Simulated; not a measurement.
# C4H8B2: two geometries relaxed

Aim: relax the geometries before and after the shift of H9 from C5 to B4, and see whether they are two minima and how far apart in energy. SMILES of the start: C#CBB(C)C.

Method: RKS PBE0-D4/def2-SVP.

### Step 1. The structure to begin with

Bond lengths: C1–C2 1.142 Å, C2–B3 1.512 Å, B3–B4 1.725 Å, B4–C5 1.593 Å, B4–C6 1.555 Å, C1–H7 1.109 Å, B3–H8 1.175 Å, C5–H9 1.132 Å, C5–H10 1.089 Å, C5–H11 1.081 Å, C6–H12 1.108 Å, C6–H13 1.086 Å, C6–H14 1.110 Å. Angles (14 of 20 angles, heavy atoms first): C1–C2–B3 179.1°, C2–B3–B4 121.3°, B3–B4–C5 118.0°, B3–B4–C6 118.3°, C5–B4–C6 123.2°, C2–C1–H7 178.5°, C2–B3–H8 121.2°, B4–B3–H8 117.0°, B4–C5–H9 104.9°, B4–C5–H10 110.5°, B4–C5–H11 107.9°, B4–C6–H12 113.1°, B4–C6–H13 107.6°, B4–C6–H14 108.5°.

As a file:

```xyz
14

C    -2.0505    2.4911   -0.0128
C    -1.5071    1.5934    0.4380
B    -0.7766    0.4008    1.0130
B     0.4065   -0.4548    0.0939
C     0.5880   -0.0633   -1.4393
C     1.0993   -1.6846    0.7452
H    -2.5949    3.3633   -0.4279
H    -0.8874    0.1062    2.1452
H     0.9734    1.0013   -1.4237
H    -0.3648   -0.1181   -1.9630
H     1.3185   -0.7337   -1.8694
H     0.3813   -2.4462    1.1089
H     1.7288   -2.1458   -0.0096
H     1.6727   -1.3388    1.6301
```

### Step 2. Relaxing end A

File input.yaml:

```yaml
crystal:
  periodic: [false, false, false]
  atoms:
    - { symbol: C, position_ang: [-2.0505, 2.4911, -0.0128] }
    - { symbol: C, position_ang: [-1.5071, 1.5934, 0.438] }
    - { symbol: B, position_ang: [-0.7766, 0.4008, 1.013] }
    - { symbol: B, position_ang: [0.4065, -0.4548, 0.0939] }
    - { symbol: C, position_ang: [0.588, -0.0633, -1.4393] }
    - { symbol: C, position_ang: [1.0993, -1.6846, 0.7452] }
    - { symbol: H, position_ang: [-2.5949, 3.3633, -0.4279] }
    - { symbol: H, position_ang: [-0.8874, 0.1062, 2.1452] }
    - { symbol: H, position_ang: [0.9734, 1.0013, -1.4237] }
    - { symbol: H, position_ang: [-0.3648, -0.1181, -1.963] }
    - { symbol: H, position_ang: [1.3185, -0.7337, -1.8694] }
    - { symbol: H, position_ang: [0.3813, -2.4462, 1.1089] }
    - { symbol: H, position_ang: [1.7288, -2.1458, -0.0096] }
    - { symbol: H, position_ang: [1.6727, -1.3388, 1.6301] }
basis:
  gaussian: { orbitals: def2-SVP }
hamiltonian:
  xc: pbe0
  dispersion: d4
relax:
  f_tol: 0.02
  max_steps: 50
```

Command:

```
> dft run input.yaml --threads 2 --pin off --max-ram 3072MiB --backend cpu --events-out ev --progress --plain --runs-dir out
```

Output, cut to the lines that bear on the results:

```text
Warning: RAYON_NUM_THREADS=2 ignored (pool sized by the plan → 2); use --threads N
[...]
Functional definition: PBE0
[...]
1429 factors; integrals over basis functions are off by at most 3.5e-4 eV
[...]
mean field -5616.47470997 eV, -206.4016386080 hartree, gradient 1.0e-5 eV, S^2 0.000000; 0 other end points of the search recorded, 0 dependent functions left out
[...]
reference -5616.47474032 eV, -206.4016397234 hartree; 21, 21 occupied and 103, 103 virtual orbitals, 1429 factors
relax step   1: F+E_penalty+E_count = -5616.70115595 eV  Δ(F+E_penalty+E_count) = +0.000e0 eV  max|allowed force component| = 9.170e0 eV/Å  Δτ_max = 0.0000 Å  (29 SCF iters, accepted)
[...]
relax step   3: F+E_penalty+E_count = -5617.34177897 eV  Δ(F+E_penalty+E_count) = -1.612e-1 eV  max|allowed force component| = 4.587e-1 eV/Å  Δτ_max = 0.1659 Å  (32 SCF iters, accepted)
[...]
relax step   5: F+E_penalty+E_count = -5617.39367944 eV  Δ(F+E_penalty+E_count) = -2.062e-2 eV  max|allowed force component| = 6.414e-1 eV/Å  Δτ_max = 0.1997 Å  (30 SCF iters, accepted)
[...]
relax step   7: F+E_penalty+E_count = -5617.45364324 eV  Δ(F+E_penalty+E_count) = -3.621e-2 eV  max|allowed force component| = 6.923e-1 eV/Å  Δτ_max = 0.1925 Å  (31 SCF iters, accepted)
[...]
relax step   9: F+E_penalty+E_count = -5617.57071754 eV  Δ(F+E_penalty+E_count) = -6.068e-2 eV  max|allowed force component| = 2.731e-1 eV/Å  Δτ_max = 0.1945 Å  (32 SCF iters, accepted)
[...]
relax step  10: F+E_penalty+E_count = -5617.59440633 eV  Δ(F+E_penalty+E_count) = -2.369e-2 eV  max|allowed force component| = 3.739e-1 eV/Å  Δτ_max = 0.1922 Å  (32 SCF iters, accepted)
[...]
relax step  11: F+E_penalty+E_count = -5617.63574646 eV  Δ(F+E_penalty+E_count) = -4.134e-2 eV  max|allowed force component| = 1.363e-1 eV/Å  Δτ_max = 0.1999 Å  (30 SCF iters, accepted)
[...]
1429 factors; integrals over basis functions are off by at most 3.9e-4 eV
mean field -5617.43908970 eV, -206.4370789095 hartree, gradient 8.0e-6 eV, S^2 0.000000; 0 other end points of the search recorded, 0 dependent functions left out
[...]
reference -5617.43912066 eV, -206.4370800472 hartree; 21, 21 occupied and 103, 103 virtual orbitals, 1429 factors
```

### Step 3. The output, continued: end point A relaxed

The log, continued:

```text
relax step  12: F+E_penalty+E_count = -5617.65952574 eV  Δ(F+E_penalty+E_count) = -2.378e-2 eV  max|allowed force component| = 3.099e-1 eV/Å  Δτ_max = 0.1934 Å  (30 SCF iters, accepted)
these checks for a lower state are left out or cut short: starts, cluster_reference, orbital_swaps, neighbouring_geometries, increment
1429 factors; integrals over basis functions are off by at most 3.9e-4 eV
mean field evaluation 96: about -5617.3960 eV, gradient 1.5e-1 eV
mean field -5617.44997561 eV, -206.4374789592 hartree, gradient 2.4e-5 eV, S^2 0.000000; 0 other end points of the search recorded, 0 dependent functions left out
the calculation of the forces begins
reference -5617.45000652 eV, -206.4374800953 hartree; 21, 21 occupied and 103, 103 virtual orbitals, 1429 factors
relax step  13: F+E_penalty+E_count = -5617.67010415 eV  Δ(F+E_penalty+E_count) = -1.058e-2 eV  max|allowed force component| = 5.257e-1 eV/Å  Δτ_max = 0.1974 Å  (32 SCF iters, accepted)
these checks for a lower state are left out or cut short: starts, cluster_reference, orbital_swaps, neighbouring_geometries, increment
1429 factors; integrals over basis functions are off by at most 3.5e-4 eV
mean field -5617.36396243 eV, -206.4343180333 hartree, gradient 1.8e-5 eV, S^2 0.000000; 0 other end points of the search recorded, 0 dependent functions left out
the calculation of the forces begins
reference -5617.36399311 eV, -206.4343191607 hartree; 21, 21 occupied and 103, 103 virtual orbitals, 1429 factors
relax step  14: F+E_penalty+E_count = -5617.58714146 eV  Δ(F+E_penalty+E_count) = +8.296e-2 eV  max|allowed force component| = 1.228e0 eV/Å  Δτ_max = 0.1748 Å  (31 SCF iters, rejected (line search))
these checks for a lower state are left out or cut short: starts, cluster_reference, orbital_swaps, neighbouring_geometries, increment
1429 factors; integrals over basis functions are off by at most 3.8e-4 eV
mean field -5617.46143815 eV, -206.4379001998 hartree, gradient 2.4e-5 eV, S^2 0.000000; 0 other end points of the search recorded, 0 dependent functions left out
the calculation of the forces begins
reference -5617.46146907 eV, -206.4379013360 hartree; 21, 21 occupied and 103, 103 virtual orbitals, 1429 factors
relax step  15: F+E_penalty+E_count = -5617.68194258 eV  Δ(F+E_penalty+E_count) = -1.184e-2 eV  max|allowed force component| = 7.181e-2 eV/Å  Δτ_max = 0.0874 Å  (31 SCF iters, accepted)
these checks for a lower state are left out or cut short: starts, cluster_reference, orbital_swaps, neighbouring_geometries, increment
1429 factors; integrals over basis functions are off by at most 3.8e-4 eV
mean field -5617.46370503 eV, -206.4379835062 hartree, gradient 2.2e-5 eV, S^2 0.000000; 0 other end points of the search recorded, 0 dependent functions left out
the calculation of the forces begins
reference -5617.46373600 eV, -206.4379846442 hartree; 21, 21 occupied and 103, 103 virtual orbitals, 1429 factors
relax step  16: F+E_penalty+E_count = -5617.68395792 eV  Δ(F+E_penalty+E_count) = -2.015e-3 eV  max|allowed force component| = 2.537e-2 eV/Å  Δτ_max = 0.0672 Å  (30 SCF iters, accepted)
these checks for a lower state are left out or cut short: starts, cluster_reference, orbital_swaps, neighbouring_geometries, increment
1429 factors; integrals over basis functions are off by at most 3.7e-4 eV
mean field evaluation 128: about -5617.4638 eV, gradient 2.3e-5 eV
mean field -5617.46376241 eV, -206.4379856149 hartree, gradient 2.2e-5 eV, S^2 0.000000; 0 other end points of the search recorded, 0 dependent functions left out
the calculation of the forces begins
reference -5617.46379341 eV, -206.4379867541 hartree; 21, 21 occupied and 103, 103 virtual orbitals, 1429 factors
relax step  17: F+E_penalty+E_count = -5617.68396663 eV  Δ(F+E_penalty+E_count) = -8.712e-6 eV  max|allowed force component| = 1.453e-1 eV/Å  Δτ_max = 0.1185 Å  (29 SCF iters, accepted)
these checks for a lower state are left out or cut short: starts, cluster_reference, orbital_swaps, neighbouring_geometries, increment
1429 factors; integrals over basis functions are off by at most 3.7e-4 eV
mean field -5617.46392193 eV, -206.4379914771 hartree, gradient 2.1e-5 eV, S^2 0.000000; 0 other end points of the search recorded, 0 dependent functions left out
the calculation of the forces begins
reference -5617.46395293 eV, -206.4379926164 hartree; 21, 21 occupied and 103, 103 virtual orbitals, 1429 factors
relax step  18: F+E_penalty+E_count = -5617.68412773 eV  Δ(F+E_penalty+E_count) = -1.611e-4 eV  max|allowed force component| = 1.979e-1 eV/Å  Δτ_max = 0.0462 Å  (32 SCF iters, accepted)
these checks for a lower state are left out or cut short: starts, cluster_reference, orbital_swaps, neighbouring_geometries, increment
1429 factors; integrals over basis functions are off by at most 3.7e-4 eV
mean field -5617.46504713 eV, -206.4380328273 hartree, gradient 2.2e-5 eV, S^2 0.000000; 0 other end points of the search recorded, 0 dependent functions left out
the calculation of the forces begins
reference -5617.46507812 eV, -206.4380339663 hartree; 21, 21 occupied and 103, 103 virtual orbitals, 1429 factors
relax step  19: F+E_penalty+E_count = -5617.68541033 eV  Δ(F+E_penalty+E_count) = -1.283e-3 eV  max|allowed force component| = 2.061e-2 eV/Å  Δτ_max = 0.0156 Å  (32 SCF iters, accepted)
these checks for a lower state are left out or cut short: starts, cluster_reference, orbital_swaps, neighbouring_geometries, increment
1429 factors; integrals over basis functions are off by at most 3.7e-4 eV
mean field -5617.46519106 eV, -206.4380381168 hartree, gradient 2.6e-5 eV, S^2 0.000000; 0 other end points of the search recorded, 0 dependent functions left out
the calculation of the forces begins
reference -5617.46522206 eV, -206.4380392559 hartree; 21, 21 occupied and 103, 103 virtual orbitals, 1429 factors
relax step  20: F+E_penalty+E_count = -5617.68549852 eV  Δ(F+E_penalty+E_count) = -8.819e-5 eV  max|allowed force component| = 1.035e-2 eV/Å  Δτ_max = 0.0072 Å  (25 SCF iters, accepted)
1429 factors; integrals over basis functions are off by at most 3.7e-4 eV
mean field evaluation 160: about -5617.4652 eV, gradient 3.9e-2 eV
mean field -5617.46519106 eV, -206.4380381168 hartree, gradient 2.6e-5 eV, S^2 0.000000; 1 other end points of the search recorded, 0 dependent functions left out
the calculation of the forces begins
reference -5617.46522206 eV, -206.4380392559 hartree; 21, 21 occupied and 103, 103 virtual orbitals, 1429 factors
Total energy: -5617.68552952 eV, -206.4461354059 hartree
Atom 0 at    -1.519240     2.835539     0.751896 Å, force    -0.001218     0.002998     0.002142 eV/Å
Atom 1 at    -1.420351     1.621380     0.656413 Å, force     0.000570    -0.000330    -0.000092 eV/Å
Atom 2 at    -1.246557     0.125476     0.519697 Å, force     0.007003     0.002630    -0.004441 eV/Å
Atom 3 at     0.172106    -0.542439    -0.090317 Å, force    -0.006590    -0.010352     0.002385 eV/Å
Atom 4 at     0.365220    -0.707520    -1.644345 Å, force    -0.000454     0.002434     0.001895 eV/Å
Atom 5 at     1.317142    -1.016762     0.881504 Å, force    -0.001781     0.003582    -0.002728 eV/Å
Atom 6 at    -1.618798     3.902598     0.841788 Å, force     0.000093    -0.000275    -0.001595 eV/Å
Atom 7 at    -2.171535    -0.582368     0.864800 Å, force     0.000348    -0.002754     0.000847 eV/Å
Atom 8 at     0.838734     0.245308    -1.957241 Å, force     0.000624     0.000404    -0.001428 eV/Å
Atom 9 at    -0.555709    -0.800212    -2.238494 Å, force    -0.002088     0.001704     0.000954 eV/Å
Atom 10 at     1.069117    -1.508596    -1.921880 Å, force     0.002845    -0.000155     0.000345 eV/Å
Atom 11 at     1.082417    -2.080337     1.089512 Å, force    -0.000502     0.000145    -0.000617 eV/Å
Atom 12 at     2.316672    -1.009146     0.417364 Å, force     0.000318    -0.000191     0.000590 eV/Å
Atom 13 at     1.357980    -0.512123     1.857902 Å, force     0.000832     0.000161     0.001742 eV/Å
Dipole moment:     0.136398     0.068335    -0.053194 e Å
```

It took 60 s on 2 threads of Arm Neoverse V2, shared host; peak memory 0.29 GiB.

Step by step:

| step | energy from step 1 (eV) | largest force component (eV/Å) |
| --- | --- | --- |
| 1 | 0.0000 | 9.1702 |
| 2 | -0.4794 | 1.1369 |
| 3 | -0.6406 | 0.4587 |
| 4 | -0.6719 | 0.2277 |
| 5 | -0.6925 | 0.6414 |
| 6 | -0.7163 | 0.6424 |
| 7 | -0.7525 | 0.6923 |
| 8 | -0.8089 | 0.5406 |
| 9 | -0.8696 | 0.2731 |
| 10 | -0.8933 | 0.3739 |
| 11 | -0.9346 | 0.1363 |
| 12 | -0.9584 | 0.3099 |
| 13 | -0.9689 | 0.5257 |
| 14x | -0.8860 | 1.2276 |
| 15 | -0.9808 | 0.0718 |
| 16 | -0.9828 | 0.0254 |
| 17 | -0.9828 | 0.1453 |
| 18 | -0.9830 | 0.1979 |
| 19 | -0.9843 | 0.0206 |
| 20 | -0.9843 | 0.0104 |

Step 1 is the start. 1 step was tried and not accepted (marked x).

After: Bond lengths: C1–C2 1.222 Å, C2–B3 1.512 Å, B3–B4 1.683 Å, B4–C5 1.575 Å, B4–C6 1.575 Å, C1–H7 1.075 Å, B3–H8 1.215 Å, C5–H9 1.109 Å, C5–H10 1.100 Å, C5–H11 1.102 Å, C6–H12 1.109 Å, C6–H13 1.102 Å, C6–H14 1.100 Å. Angles (14 of 20 angles, heavy atoms first): C1–C2–B3 177.9°, C2–B3–B4 121.5°, B3–B4–C5 120.2°, B3–B4–C6 120.6°, C5–B4–C6 119.2°, C2–C1–H7 179.3°, C2–B3–H8 117.6°, B4–B3–H8 120.9°, B4–C5–H9 103.9°, B4–C5–H10 116.1°, B4–C5–H11 113.8°, B4–C6–H12 104.5°, B4–C6–H13 113.4°, B4–C6–H14 115.9°.

### Step 4. Relaxing end B

The second end starts from a geometry with the move made by hand.

Changes to input.yaml since step 2:

```diff
@@ -11,3 +11,3 @@
     - { symbol: H, position_ang: [-0.8874, 0.1062, 2.1452] }
-    - { symbol: H, position_ang: [0.9734, 1.0013, -1.4237] }
+    - { symbol: H, position_ang: [1.36221, 0.17519, -0.14825] }
     - { symbol: H, position_ang: [-0.3648, -0.1181, -1.963] }
```

Command:

```
> dft run input.yaml --threads 2 --pin off --max-ram 3072MiB --backend cpu --events-out ev --progress --plain --runs-dir out
```

Output, cut to the lines that bear on the results:

```text
Warning: RAYON_NUM_THREADS=2 ignored (pool sized by the plan → 2); use --threads N
[...]
[... 1 set-up line as earlier in the session ...]
[...]
1428 factors; integrals over basis functions are off by at most 2.9e-4 eV
[...]
mean field -5612.88287724 eV, -206.2696411898 hartree, gradient 3.2e-5 eV, S^2 0.000000; 0 other end points of the search recorded, 0 dependent functions left out
[...]
reference -5612.88290734 eV, -206.2696422961 hartree; 21, 21 occupied and 103, 103 virtual orbitals, 1428 factors
relax step   1: F+E_penalty+E_count = -5613.11566015 eV  Δ(F+E_penalty+E_count) = +0.000e0 eV  max|allowed force component| = 9.135e0 eV/Å  Δτ_max = 0.0000 Å  (29 SCF iters, accepted)
[...]
relax step   4: F+E_penalty+E_count = -5616.86781998 eV  Δ(F+E_penalty+E_count) = -6.693e-1 eV  max|allowed force component| = 1.423e0 eV/Å  Δτ_max = 0.1998 Å  (32 SCF iters, accepted)
[...]
relax step   7: F+E_penalty+E_count = -5617.36649242 eV  Δ(F+E_penalty+E_count) = -1.020e-1 eV  max|allowed force component| = 4.172e-1 eV/Å  Δτ_max = 0.1999 Å  (32 SCF iters, accepted)
[...]
relax step  10: F+E_penalty+E_count = -5617.49510373 eV  Δ(F+E_penalty+E_count) = -3.314e-2 eV  max|allowed force component| = 6.220e-1 eV/Å  Δτ_max = 0.1951 Å  (32 SCF iters, accepted)
[...]
relax step  12: F+E_penalty+E_count = -5617.57627936 eV  Δ(F+E_penalty+E_count) = -3.188e-2 eV  max|allowed force component| = 3.749e-1 eV/Å  Δτ_max = 0.1984 Å  (32 SCF iters, accepted)
[...]
relax step  13: F+E_penalty+E_count = -5617.62612465 eV  Δ(F+E_penalty+E_count) = -4.985e-2 eV  max|allowed force component| = 1.833e-1 eV/Å  Δτ_max = 0.1997 Å  (31 SCF iters, accepted)
[...]
1428 factors; integrals over basis functions are off by at most 7.0e-4 eV
mean field -5617.42998613 eV, -206.4367443595 hartree, gradient 2.6e-5 eV, S^2 0.000000; 0 other end points of the search recorded, 0 dependent functions left out
[...]
reference -5617.43001694 eV, -206.4367454916 hartree; 21, 21 occupied and 103, 103 virtual orbitals, 1428 factors
```

(Continued in part 2 of 2.)
